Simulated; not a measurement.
# Bi4C: what a guessed cell relaxes into, part 2 of 2

The task: take a trial cell of Bi4C to zero force and stress.

DFT PBE, scalar-relativistic, plane waves, PAW. Earlier steps stand in the parts before.

## Step 4: Relaxation on the finer mesh

The end of the coarse run is made exact in the group found at a tolerance of 0.06 Å and reduced to its primitive cell.

Contents of input.yaml:

```yaml
crystal:
  lattice:
    - [5.9197951039, 0.0, 0.0]
    - [0.0, 5.9197951039, 0.0]
    - [0.0, 0.0, 5.9197951039]
  atoms:
    - { symbol: Bi, position: [0.5, 0.0, 0.0] }
    - { symbol: Bi, position: [0.0, 0.5, 0.0] }
    - { symbol: Bi, position: [0.0, 0.0, 0.5] }
    - { symbol: Bi, position: [0.0, 0.0, 0.0] }
    - { symbol: C, position: [0.5, 0.5, 0.5] }
basis:
  ecutwfc: 420
kpoints:
  mp_grid: { grid: [6, 6, 6] }
hamiltonian:
  xc: pbe
scf:
  occupations: { method: gaussian, width: 0.1 }
output:
  forces: true
  stress: true
  eigenvalues: true
relax:
  adjacent_minimum: "off"
  f_tol: 0.01
  max_steps: 80
  cell: { stress_tol: 0.05 }
```

Started as:

```
$ dft run input.yaml --threads 1 --pin off --max-ram 2560MiB --backend cpu --events-out ev --progress --plain --runs-dir out
```

The log of the run (excerpt; [...] marks lines left out):

```text
Warning: RAYON_NUM_THREADS=1 ignored (pool sized by the plan → 1); use --threads N
[...]
Pseudopotentials: kind: paw
Pseudopotential: Bi, paw, valence charge 15, recommended cutoff 420 eV (normal), Bi.paw
Pseudopotential: C, paw, valence charge 4, recommended cutoff 420 eV (normal), C.paw
Functional definition: PBE
[...]
Crystal: 5 atoms, lattice volume = 207.453 Å³
Basis set: ecut = 420 eV, 3959 PW (Γ), exchange–correlation on 80×80×80 points (8 copies of the dense FFT grid, shifted against one another)
Bands: 39, of which v1, the nominal top of the filled ones, is band 32 counted from 1 (31 counted from 0)
Symmetry: 48 space group operations
Space group: Pm-3m (ITA 221), of the structure as read, at distance tolerance 5.9e-5 Å
k-points: 20 of 216
[...]
SCF iter   1: F=—  HF=-49825.737706 eV  |F-HF|=—  |Δ(HF+E_count)|=         —  Δρ=3.66e-3  dr2=1.23e-1  ethr=1.77e-3  ⟨swp⟩=8.5  Hψ=3245  notcnv=0
[...]
        0.027399      -0.000000      -0.000000
       -0.000000       0.027399      -0.000000
       -0.000000      -0.000000       0.027399
  P = ⅓ Tr σ = 0.0274 GPa (0.274 kbar)
--- Band table (eV; the first three rows and the last of 20) ---
[...]
--- Relaxed structure (2 steps of the walk, 2 accepted, 1 SCFs on fresh bases) ---
  F+E_penalty+E_count = -49825.73915426 eV   max|allowed force component| = 3.011e-29 eV/Å   (the final SCF, on the basis selected at the relaxed cell)
  cell:  # Å, volume = 210.5149 Å³
    - [5.948775823501583, -5.135813185032629e-34, -2.5679065925163143e-34]
    - [-2.5679065925163143e-34, 5.948775823501583, 0.0]
    - [-2.5679065925163143e-34, 0.0, 5.948775823501583]
  atoms:
    - { symbol: Bi, position: [0.5, 8.472324591444173e-38, 5.083394754866771e-38] }
    - { symbol: Bi, position: [4.829225017123312e-37, 0.5, 1.355571934631108e-37] }
    - { symbol: Bi, position: [3.981992557978868e-37, 8.472324591444426e-38, 0.5] }
    - { symbol: Bi, position: [3.98199255797888e-37, -1.2708486887166637e-37, -1.1861254428022194e-37] }
    - { symbol: C, position: [0.5, 0.5, 0.5] }
```

It took 25 s on 1 thread of Arm Neoverse V2, shared host; peak memory 0.47 GiB.

Relaxation path:

| step | E - E(step 1) (eV/cell) | largest force component (eV/Å) | pressure (GPa) | volume (Å³) |
| --- | --- | --- | --- | --- |
| 1 | 0.0000 | 0.0000 | 0.43 | 207.45 |
| 2 | -0.0035 | 0.0000 | 0.03 | 210.51 |
| 3 | -0.0043 | 0.0000 | 0.03 | 210.51 |

Step 1 is the start. Step 3 repeats the geometry before it on a plane-wave basis chosen anew for that cell, so its energy need not be comparable with the rows above.

|  | before | after | change |
| --- | --- | --- | --- |
| a (Å) | 5.920 | 5.949 | +0.5 % |
| b (Å) | 5.920 | 5.949 | +0.5 % |
| c (Å) | 5.920 | 5.949 | +0.5 % |
| volume (Å³/atom) | 41.49 | 42.10 | +1.5 % |
| shortest distance (Å) | 2.960 | 2.974 | +0.5 % |
| space group (0.01 Å) | Pm-3m | Pm-3m | same |

Forces and stress were held to the start's 48 operations: a distortion of lower symmetry was not tested.

## Step 5: Summary of results

This closing draws on all 2 parts. Changes of volume or cell count from the first structure of part 1.

```
                              quantity                                                                      value
symmetry at the end (tolerance 0.05 Å)                                                space group Pm-3m (No. 221)
                     conventional cell  a = 5.949 Å, b = 5.949 Å, c = 5.949 Å, α = 90.00°, β = 90.00°, γ = 90.00°
                                volume                                                              42.10 Å³/atom
              energy over the elements                                                              +2.29 eV/atom
                       gap on the mesh                                                               none (metal)
```

The space group Pm-3m (No. 221) is kept, and the volume per atom grows by 31.6 % from the first guess. With a positive formation energy it can't be a ground state. No finished test with a distortion of lower symmetry is shown, so the end may be a saddle point. The runs treat Bi without spin-orbit coupling.
